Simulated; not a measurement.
# ZrSnO4: the cell at several levels of theory, part 3 of 3

The system is ZrSnO4, tetragonal host, a generated structure that needn't be the ground state.

Plane waves. Earlier steps stand in the parts before.

**4. Relaxation with PBEsol**

It starts from the cell of step 2.

input.yaml

```yaml
crystal:
  lattice:
    - [3.6092530647, 0.0, 0.0]
    - [0.0, 3.6092530647, 0.0]
    - [0.0, 0.0, 5.4433909695]
  atoms:
    - { symbol: Sn, position: [0.5, 0.5, 0.5] }
    - { symbol: Zr, position: [0.0, 0.0, 0.0] }
    - { symbol: O, position: [0.5, 0.0, 0.6826165151] }
    - { symbol: O, position: [0.0, 0.5, 0.8214497399] }
    - { symbol: O, position: [0.0, 0.5, 0.3173834849] }
    - { symbol: O, position: [0.5, 0.0, 0.1785502601] }
kpoints:
  mp_grid: { grid: [6, 6, 4] }
hamiltonian:
  xc: pbesol
scf:
  occupations: { method: fermi_dirac, width: 0.02 }
relax:
  f_tol: 0.005
  cell: {}
```

The run is started by

```sh
$ dft run input.yaml --threads 4 --pin off --max-ram 6451MiB --backend cpu --events-out ev --progress --plain --runs-dir out
```

The log of the run:

```text
Warning: RAYON_NUM_THREADS=4 ignored (pool sized by the plan → 4); use --threads N
Engine: dft, aarch64-unknown-linux-gnu
Pseudopotentials: kind: paw
Pseudopotential: Sn, paw, valence charge 14, recommended cutoff 420 eV (normal), Sn.paw
Pseudopotential: Zr, paw, valence charge 12, recommended cutoff 420 eV (normal), Zr.paw
Pseudopotential: O, paw, valence charge 6, recommended cutoff 420 eV (normal), O.paw
Functional definition: PBEsol
  exchange = pbesol_x
  correlation = pbesol_c
Crystal: 6 atoms, lattice volume = 70.909 Å³
Basis set: ecut = 420 eV, 1387 PW (Γ), exchange–correlation on 50×50×80 points (8 copies of the dense FFT grid, shifted against one another)
Bands: 31, of which v1, the nominal top of the filled ones, is band 25 counted from 1 (24 counted from 0)
Symmetry: 8 space group operations
Space group: P-4m2 (ITA 115), of the structure as read, at distance tolerance 4.1e-5 Å
k-points: 30 of 144 (time reversal used)
Non-local potential: Sn, projectors of the file, l = 0: 2, l = 1: 2, l = 2: 2, l = 3: 2
Non-local potential: Zr, projectors of the file, l = 0: 3, l = 1: 2, l = 2: 2, l = 3: 2
Non-local potential: O, projectors of the file, l = 0: 2, l = 1: 2, l = 2: 1
PAW form: soft (Blöchl's): semilocal exchange-correlation on the pseudo side does not see the compensation charge
PAW frozen core: Sn, regenerated for the run's functional, and the local potential with it (the file was generated under x = pbe(κ = 0.804, μ = 0.2195149727645171), c = pbe(β = 0.06672455060314922))
PAW frozen core: Zr, regenerated for the run's functional, and the local potential with it (the file was generated under x = pbe(κ = 0.804, μ = 0.2195149727645171), c = pbe(β = 0.06672455060314922))
PAW frozen core: O, regenerated for the run's functional, and the local potential with it (the file was generated under x = pbe(κ = 0.804, μ = 0.2195149727645171), c = pbe(β = 0.06672455060314922))
PAW one-centre angular grid: Sn, 590 points (default); XC on 64 Gauss nodes
PAW one-centre angular grid: Zr, 590 points (default); XC on 64 Gauss nodes
PAW one-centre angular grid: O, 110 points (default); XC on 64 Gauss nodes
Initial density: superposition of atomic densities (neutral atoms: chi_scale 0, normalization atom), corrected by the library's trained network
Initial wavefunctions: pseudopotential atomic-orbital guess
Functional: x = pbesol(κ = 0.804, μ = 0.12345679012345678), c = pbesol(β = 0.046)
SCF iter   1: F=—  HF=-12326.759308 eV  |F-HF|=—  |Δ(HF+E_count)|=         —  Δρ=1.84e-2  dr2=2.01e-1  ethr=1.77e-3  ⟨swp⟩=6.1  Hψ=4254  notcnv=0
preconditioner: auto → Resta (q_TF=auto, 2.574 Å⁻¹)  ε∞=4.1  [insulator: Δε(μ)=1.593 eV  Ē_g=17.264 eV  σ=0.020 eV  W_gap=1.00  n_scr=20 (ndim 8)  ℏωp=30.6 eV  f_vac=0.023  D(μ)=0.00/eV (n_scr^D=0)  ε∞_Penn≈4.1]
SCF iter   2: F=—  HF=-12326.710988 eV  |F-HF|=—  |Δ(HF+E_count)|=   4.83e-2  Δρ=4.34e-3  dr2=7.39e-3  ethr=4.02e-4  ⟨swp⟩=2.0  Hψ=1594  notcnv=0  defer=43
SCF iter   3: F=—  HF=-12326.709454 eV  |F-HF|=—  |Δ(HF+E_count)|=   1.53e-3  Δρ=1.74e-3  dr2=1.11e-3  ethr=1.48e-5  ⟨swp⟩=2.0  Hψ=1372  notcnv=0  defer=43
SCF iter   4: F=—  HF=-12326.709463 eV  |F-HF|=—  |Δ(HF+E_count)|=   8.46e-6  Δρ=6.63e-4  dr2=3.07e-4  ethr=2.22e-6  ⟨swp⟩=2.0  Hψ=1518  notcnv=0  defer=43
SCF iter   5: F=—  HF=-12326.709415 eV  |F-HF|=—  |Δ(HF+E_count)|=   4.76e-5  Δρ=2.00e-4  dr2=2.42e-5  ethr=6.13e-7  ⟨swp⟩=2.0  Hψ=1217  notcnv=0  defer=43
SCF iter   6: F=—  HF=-12326.709429 eV  |F-HF|=—  |Δ(HF+E_count)|=   1.38e-5  Δρ=5.43e-5  dr2=2.05e-6  ethr=4.85e-8  ⟨swp⟩=2.0  Hψ=1271  notcnv=0  defer=43
SCF iter   7: F=—  HF=-12326.709431 eV  |F-HF|=—  |Δ(HF+E_count)|=   1.48e-6  Δρ=1.24e-5  dr2=1.26e-7  ethr=4.10e-9  ⟨swp⟩=2.0  Hψ=1221  notcnv=0  defer=43
SCF iter   8: F=-12326.709431 eV  HF=-12326.709431 eV  |F-HF|=2.50e-9  |Δ(HF+E_count)|=   8.48e-8  Δρ=2.99e-6  dr2=5.70e-9  ethr=2.00e-10  ⟨swp⟩=5.0  Hψ=3210  notcnv=0
SCF 1 converged in 8 iterations: F = -12326.709431 eV  dr2 = 5.70e-9
relax step   1: F+E_penalty+E_count = -12326.70943062 eV  Δ(F+E_penalty+E_count) = +0.000e0 eV  max|allowed force component| = 5.392e-2 eV/Å  Δτ_max = 0.0000 Å  P = -6.447 GPa  Ω = 70.909 Å³  (8 SCF iters, dr2 threshold 1.00e-7 eV, accepted)
Crystal: 6 atoms, lattice volume = 67.726 Å³
Basis set: ecut = 420 eV, 1293 PW (Γ), exchange–correlation on 50×50×80 points (8 copies of the dense FFT grid, shifted against one another)
Initial density: handed on by an earlier stage of this run
Initial wavefunctions: those handed on with the density
iter 1 solved again at ethr=6.77e-5 eV; its pass at ethr=3.10e-3 eV (dr2=3.38e-2 eV) is discarded
SCF iter   1: F=—  HF=-12326.785418 eV  |F-HF|=—  |Δ(HF+E_count)|=         —  Δρ=7.60e-3  dr2=3.44e-2  ethr=6.77e-5  ⟨swp⟩=1.8  Hψ=4951  notcnv=0
preconditioner: auto → Resta (q_TF=auto, 2.594 Å⁻¹)  ε∞=4.1  [insulator: Δε(μ)=1.976 eV  Ē_g=17.650 eV  σ=0.020 eV  W_gap=1.00  n_scr=20 (ndim 8)  ℏωp=31.3 eV  f_vac=0.014  D(μ)=0.00/eV (n_scr^D=0)  ε∞_Penn≈4.1]
SCF iter   2: F=—  HF=-12326.776753 eV  |F-HF|=—  |Δ(HF+E_count)|=   8.66e-3  Δρ=2.97e-3  dr2=6.12e-3  ethr=6.77e-5  ⟨swp⟩=2.0  Hψ=1457  notcnv=0
SCF iter   3: F=—  HF=-12326.775553 eV  |F-HF|=—  |Δ(HF+E_count)|=   1.20e-3  Δρ=1.38e-3  dr2=1.42e-3  ethr=1.22e-5  ⟨swp⟩=2.1  Hψ=1397  notcnv=0
SCF iter   4: F=—  HF=-12326.775380 eV  |F-HF|=—  |Δ(HF+E_count)|=   1.73e-4  Δρ=4.80e-4  dr2=1.62e-4  ethr=2.84e-6  ⟨swp⟩=2.0  Hψ=1294  notcnv=0
SCF iter   5: F=—  HF=-12326.775406 eV  |F-HF|=—  |Δ(HF+E_count)|=   2.58e-5  Δρ=3.54e-4  dr2=7.47e-5  ethr=3.23e-7  ⟨swp⟩=2.0  Hψ=1339  notcnv=0
SCF iter   6: F=—  HF=-12326.775403 eV  |F-HF|=—  |Δ(HF+E_count)|=   2.54e-6  Δρ=6.64e-5  dr2=2.25e-6  ethr=1.49e-7  ⟨swp⟩=2.0  Hψ=1266  notcnv=0
SCF iter   7: F=-12326.775406 eV  HF=-12326.775406 eV  |F-HF|=5.66e-8  |Δ(HF+E_count)|=   2.61e-6  Δρ=9.37e-6  dr2=3.72e-8  ethr=1.20e-9  ⟨swp⟩=5.0  Hψ=3409  notcnv=0
SCF 2 converged in 7 iterations: F = -12326.775406 eV  dr2 = 3.72e-8
relax step   2: F+E_penalty+E_count = -12326.77540583 eV  Δ(F+E_penalty+E_count) = -6.598e-2 eV  max|allowed force component| = 1.618e-1 eV/Å  Δτ_max = 0.0234 Å  P = +1.947 GPa  Ω = 67.726 Å³  energy of the carried Pulay correction = +1.665e-2 eV  (7 SCF iters, dr2 threshold 6.00e-7 eV, accepted)
Crystal: 6 atoms, lattice volume = 68.293 Å³
iter 1 solved again at ethr=3.27e-6 eV; its pass at ethr=3.10e-3 eV (dr2=1.64e-3 eV) is discarded
SCF iter   1: F=—  HF=-12326.776674 eV  |F-HF|=—  |Δ(HF+E_count)|=         —  Δρ=1.42e-3  dr2=1.60e-3  ethr=3.27e-6  ⟨swp⟩=2.1  Hψ=4768  notcnv=0
preconditioner: auto → Resta (q_TF=auto, 2.590 Å⁻¹)  ε∞=4.1  [insulator: Δε(μ)=1.858 eV  Ē_g=17.595 eV  σ=0.020 eV  W_gap=1.00  n_scr=20 (ndim 8)  ℏωp=31.1 eV  f_vac=0.020  D(μ)=0.00/eV (n_scr^D=0)  ε∞_Penn≈4.1]
SCF iter   2: F=—  HF=-12326.776265 eV  |F-HF|=—  |Δ(HF+E_count)|=   4.09e-4  Δρ=5.50e-4  dr2=3.13e-4  ethr=3.19e-6  ⟨swp⟩=2.0  Hψ=1301  notcnv=0
SCF iter   3: F=—  HF=-12326.776195 eV  |F-HF|=—  |Δ(HF+E_count)|=   6.99e-5  Δρ=2.93e-4  dr2=6.41e-5  ethr=6.27e-7  ⟨swp⟩=2.3  Hψ=1419  notcnv=0
SCF iter   4: F=—  HF=-12326.776187 eV  |F-HF|=—  |Δ(HF+E_count)|=   8.91e-6  Δρ=1.00e-4  dr2=6.79e-6  ethr=1.28e-7  ⟨swp⟩=2.0  Hψ=1319  notcnv=0
SCF iter   5: F=—  HF=-12326.776188 eV  |F-HF|=—  |Δ(HF+E_count)|=   1.77e-6  Δρ=6.65e-5  dr2=2.58e-6  ethr=1.36e-8  ⟨swp⟩=2.0  Hψ=1337  notcnv=0
SCF iter   6: F=-12326.776188 eV  HF=-12326.776188 eV  |F-HF|=7.84e-8  |Δ(HF+E_count)|=   5.35e-8  Δρ=1.40e-5  dr2=9.89e-8  ethr=1.20e-9  ⟨swp⟩=3.8  Hψ=3761  notcnv=0
SCF 3 converged in 6 iterations: F = -12326.776188 eV  dr2 = 9.89e-8
relax step   3: F+E_penalty+E_count = -12326.77618838 eV  Δ(F+E_penalty+E_count) = -7.826e-4 eV  max|allowed force component| = 3.729e-2 eV/Å  Δτ_max = 0.0054 Å  P = +0.063 GPa  Ω = 68.293 Å³  energy of the carried Pulay correction = +1.363e-2 eV  (6 SCF iters, dr2 threshold 6.00e-7 eV, accepted)
[... 8 lines left out ...]
relax step   4: F+E_penalty+E_count = -12326.77653964 eV  Δ(F+E_penalty+E_count) = -3.513e-4 eV  max|allowed force component| = 2.296e-2 eV/Å  Δτ_max = 0.0021 Å  P = +0.007 GPa  Ω = 68.270 Å³  energy of the carried Pulay correction = +1.375e-2 eV  (4 SCF iters, dr2 threshold 9.03e-8 eV, accepted)
[... 10 lines left out ...]
relax step   5: F+E_penalty+E_count = -12326.77676200 eV  Δ(F+E_penalty+E_count) = -2.224e-4 eV  max|allowed force component| = 2.796e-2 eV/Å  Δτ_max = 0.0065 Å  P = -0.154 GPa  Ω = 68.228 Å³  energy of the carried Pulay correction = +1.398e-2 eV  (6 SCF iters, dr2 threshold 3.29e-8 eV, rejected (line search))
[... 12 lines left out ...]
relax step   6: F+E_penalty+E_count = -12326.77693349 eV  Δ(F+E_penalty+E_count) = -3.939e-4 eV  max|allowed force component| = 2.312e-3 eV/Å  Δτ_max = 0.0032 Å  P = -0.003 GPa  Ω = 68.223 Å³  energy of the carried Pulay correction = +1.400e-2 eV  (8 SCF iters, accepted)
[... 12 lines left out ...]
relax step   7: F+E_penalty+E_count = -12326.76535237 eV  Δ(F+E_penalty+E_count) = +1.158e-2 eV  max|allowed force component| = 2.778e-3 eV/Å  Δτ_max = 0.0000 Å  P = -0.271 GPa  Ω = 68.223 Å³  stress off target by 3.20e-1 GPa  SCF on the basis re-selected at this cell (its energy is not comparable with the rows above)  (7 SCF iters)
[... 9 lines left out ...]
relax step   8: F+E_penalty+E_count = -12326.76608400 eV  Δ(F+E_penalty+E_count) = -7.316e-4 eV  max|allowed force component| = 4.913e-4 eV/Å  Δτ_max = 0.0019 Å  P = -0.007 GPa  Ω = 68.107 Å³  energy of the carried Pulay correction = +6.174e-4 eV  (4 SCF iters, dr2 threshold 2.56e-7 eV, accepted)
iter 1 solved again at ethr=3.30e-8 eV; its pass at ethr=3.10e-3 eV (dr2=1.65e-5 eV) is discarded
SCF iter   1: F=—  HF=-12326.765581 eV  |F-HF|=—  |Δ(HF+E_count)|=         —  Δρ=2.64e-5  dr2=2.93e-7  ethr=3.30e-8  ⟨swp⟩=3.1  Hψ=7020  notcnv=0
preconditioner: auto → Resta (q_TF=auto, 2.591 Å⁻¹)  ε∞=4.1  [insulator: Δε(μ)=1.860 eV  Ē_g=17.593 eV  σ=0.020 eV  W_gap=1.00  n_scr=20 (ndim 8)  ℏωp=31.2 eV  f_vac=0.019  D(μ)=0.00/eV (n_scr^D=0)  ε∞_Penn≈4.1]
SCF iter   2: F=—  HF=-12326.765544 eV  |F-HF|=—  |Δ(HF+E_count)|=   3.66e-5  Δρ=1.31e-5  dr2=9.84e-8  ethr=5.86e-10  ⟨swp⟩=2.0  Hψ=1427  notcnv=0
SCF iter   3: F=—  HF=-12326.765544 eV  |F-HF|=—  |Δ(HF+E_count)|=   2.74e-8  Δρ=7.36e-6  dr2=3.77e-8  ethr=1.97e-10  ⟨swp⟩=2.0  Hψ=1143  notcnv=0
SCF iter   4: F=—  HF=-12326.765544 eV  |F-HF|=—  |Δ(HF+E_count)|=   2.19e-8  Δρ=1.77e-6  dr2=1.45e-9  ethr=7.55e-11  ⟨swp⟩=2.0  Hψ=1251  notcnv=0
SCF iter   5: F=—  HF=-12326.765544 eV  |F-HF|=—  |Δ(HF+E_count)|=   1.14e-9  Δρ=7.86e-7  dr2=3.11e-10  ethr=2.90e-12  ⟨swp⟩=2.0  Hψ=1289  notcnv=0
SCF iter   6: F=-12326.765544 eV  HF=-12326.765544 eV  |F-HF|=2.18e-11  |Δ(HF+E_count)|=  9.09e-12  Δρ=2.91e-7  dr2=4.14e-11  ethr=1.00e-12  ⟨swp⟩=4.0  Hψ=3854  notcnv=0
SCF 9 converged in 6 iterations: F = -12326.765544 eV  dr2 = 4.14e-11
relax step   9: F+E_penalty+E_count = -12326.76554416 eV  Δ(F+E_penalty+E_count) = +5.398e-4 eV  max|allowed force component| = 3.748e-4 eV/Å  Δτ_max = 0.0000 Å  P = -0.015 GPa  Ω = 68.107 Å³  stress off target by 1.57e-2 GPa  SCF on the basis re-selected at this cell (its energy is not comparable with the rows above)  (6 SCF iters)
basis re-selected at this cell: Δ(F+E_penalty+E_count) = +5.398e-4 eV, ΔP = -0.008 GPa vs the last step (what re-selecting the basis moved, of the pressure what is left beyond the Pulay correction that the steps carried, after the strain that the cell walked since its last selection, with what the two solves' SCF thresholds leave and, on support functions, any second-order correction that the steps lacked; it is no measure of the basis error at this ecutwfc). This SCF's stress stands 1.57e-2 GPa from its target on what of the cell is left free (relax.cell.stress_tol is 5.00e-2 GPa) and its largest allowed force component is 3.75e-4 eV/Å (relax.f_tol is 5.00e-3 eV/Å): within both
SCF converged after 6 iterations
Free energy (F): -12326.765544 eV
Harris-Foulkes:  -12326.765544 eV  (|F-HF|=2.18e-11)
Internal energy: -12326.765544 eV  (E = F + TS)
E sigma→0 (E₀):  -12326.765544 eV
Fermi energy:    11.468633 eV
--- Per-component energies (eV) ---
  E_band       = -111.334564
  E_kinetic    = 1226.298887
  E_local      = -2452.980916  (includes V_loc(G=0)·N_el)
  E_nonlocal   = 243.192162
  E_hartree    = 1063.885128
  E_xc         = -830.852764
  E_vxc        = -661.884014  (∫ρ·V_xc dr)
  E_paw        = -7583.934322  (= ΣΔE_a)
  E_vpaw       = -593.741033  (= ΣTr[D̂ρ^β])
  E_aug_tail   = 0.009977  (compensation charges beyond the density's cutoff)
  E_ewald      = -3992.975408
  E_core_change = 0.591712  (= ΣΔE_core)
  E_smearing   = -0.000000  (= −TS)
  E_closure    = 0.000000  (closes the sum)
  Σ components = -12326.765544   (vs F -12326.765544, Δ=0.00e0)
--- Forces (eV/Å), atoms counted from 1 ---
  atom   1  Sn    -0.00000000    -0.00000000     0.00000000
  atom   2  Zr     0.00000000     0.00000000    -0.00000000
  atom   3  O     -0.00000000    -0.00000000    -0.00037483
  atom   4  O     -0.00000000    -0.00000000    -0.00031840
  atom   5  O     -0.00000000    -0.00000000     0.00037483
  atom   6  O     -0.00000000    -0.00000000     0.00031840
  max |Σ_I F_I| component: 5.62e-17 eV/Å
--- Stress (GPa, compression-positive) ---
       -0.014087       0.000000      -0.000000
        0.000000      -0.014087       0.000000
       -0.000000       0.000000      -0.015738
  P = ⅓ Tr σ = -0.0146 GPa (-0.146 kbar)
--- Relaxed structure (7 steps of the walk, 6 accepted, 2 SCFs on fresh bases) ---
  F+E_penalty+E_count = -12326.76554416 eV   max|allowed force component| = 3.748e-4 eV/Å   (the final SCF, on the basis selected at the relaxed cell)
  cell:  # Å, volume = 68.1073 Å³
    - [3.573419138698186, 0.0, -1.1755861498459479e-33]
    - [0.0, 3.573419138698186, 0.0]
    - [-1.772991507447152e-33, 0.0, 5.333664383617043]
  atoms:
    - { symbol: Sn, position: [0.49999999999999994, 0.49999999999999994, 0.49999999999999994] }
    - { symbol: Zr, position: [2.206695581628158e-34, 0.0, 1.327851430061916e-20] }
    - { symbol: O, position: [0.49999999999999994, 0.0, 0.6872241740333532] }
    - { symbol: O, position: [2.7403045887724998e-34, 0.49999999999999994, 0.8154848530632356] }
    - { symbol: O, position: [2.2733967075212008e-34, 0.49999999999999994, 0.3127758259666465] }
    - { symbol: O, position: [0.49999999999999994, 0.0, 0.18451514693676446] }
```

It took 11 s on 4 threads of Arm Neoverse V2, shared host; peak memory 0.39 GiB.

Ionic steps:

```tsv
step	energy change (meV/atom)	largest force (eV/Å)	pressure (GPa)	volume (Å³/atom)
1	0.0	0.0539	-6.45	11.818
2	-11.0	0.1618	1.95	11.288
3	-11.1	0.0373	0.06	11.382
4	-11.2	0.0230	0.01	11.378
5*	-11.2	0.0280	-0.15	11.371
6	-11.3	0.0023	0.00	11.370
7	-9.3	0.0028	-0.27	11.370
8	-9.4	0.0005	-0.01	11.351
9	-9.4	0.0004	-0.01	11.351
```

A star marks a trial step that the optimiser took back.

Steps 7, 9 solve the same cell on a plane-wave basis chosen anew, so the energy can jump there without a move.

The table lists every geometry solved, with passes on a fresh basis, whose energies don't compare exactly with the rows above.

|  | before | after | change |
| --- | --- | --- | --- |
| a (Å) | 3.609 | 3.573 | -0.99 % |
| c (Å) | 5.443 | 5.334 | -2.02 % |
| volume (Å³/atom) | 11.818 | 11.351 | -3.95 % |
| shortest distance (Å) | 2.050 | 2.040 | -0.48 % |
| space group | P-4m2 | P-4m2 | same |

**5. The cells side by side**

The summary covers parts 1 to 3.

| level | a (Å) | c (Å) | volume (Å³/atom) | space group | SCF geometries |
| --- | --- | --- | --- | --- | --- |
| PBE | 3.609 | 5.443 | 11.818 | P-4m2 | 14 |
| r2SCAN | 3.577 | 5.359 | 11.432 | P-4m2 | 6 |
| PBEsol | 3.573 | 5.334 | 11.351 | P-4m2 | 9 |

In words: From the start to the first minimum the volume moved by +26.0 %. PBEsol gives the smallest cell and PBE the largest; they differ by 4.1 % in volume, a mean of 1.4 % in length. The meshes differ: PBE 8×8×6, r2SCAN 6×6×4, PBEsol 6×6×4.
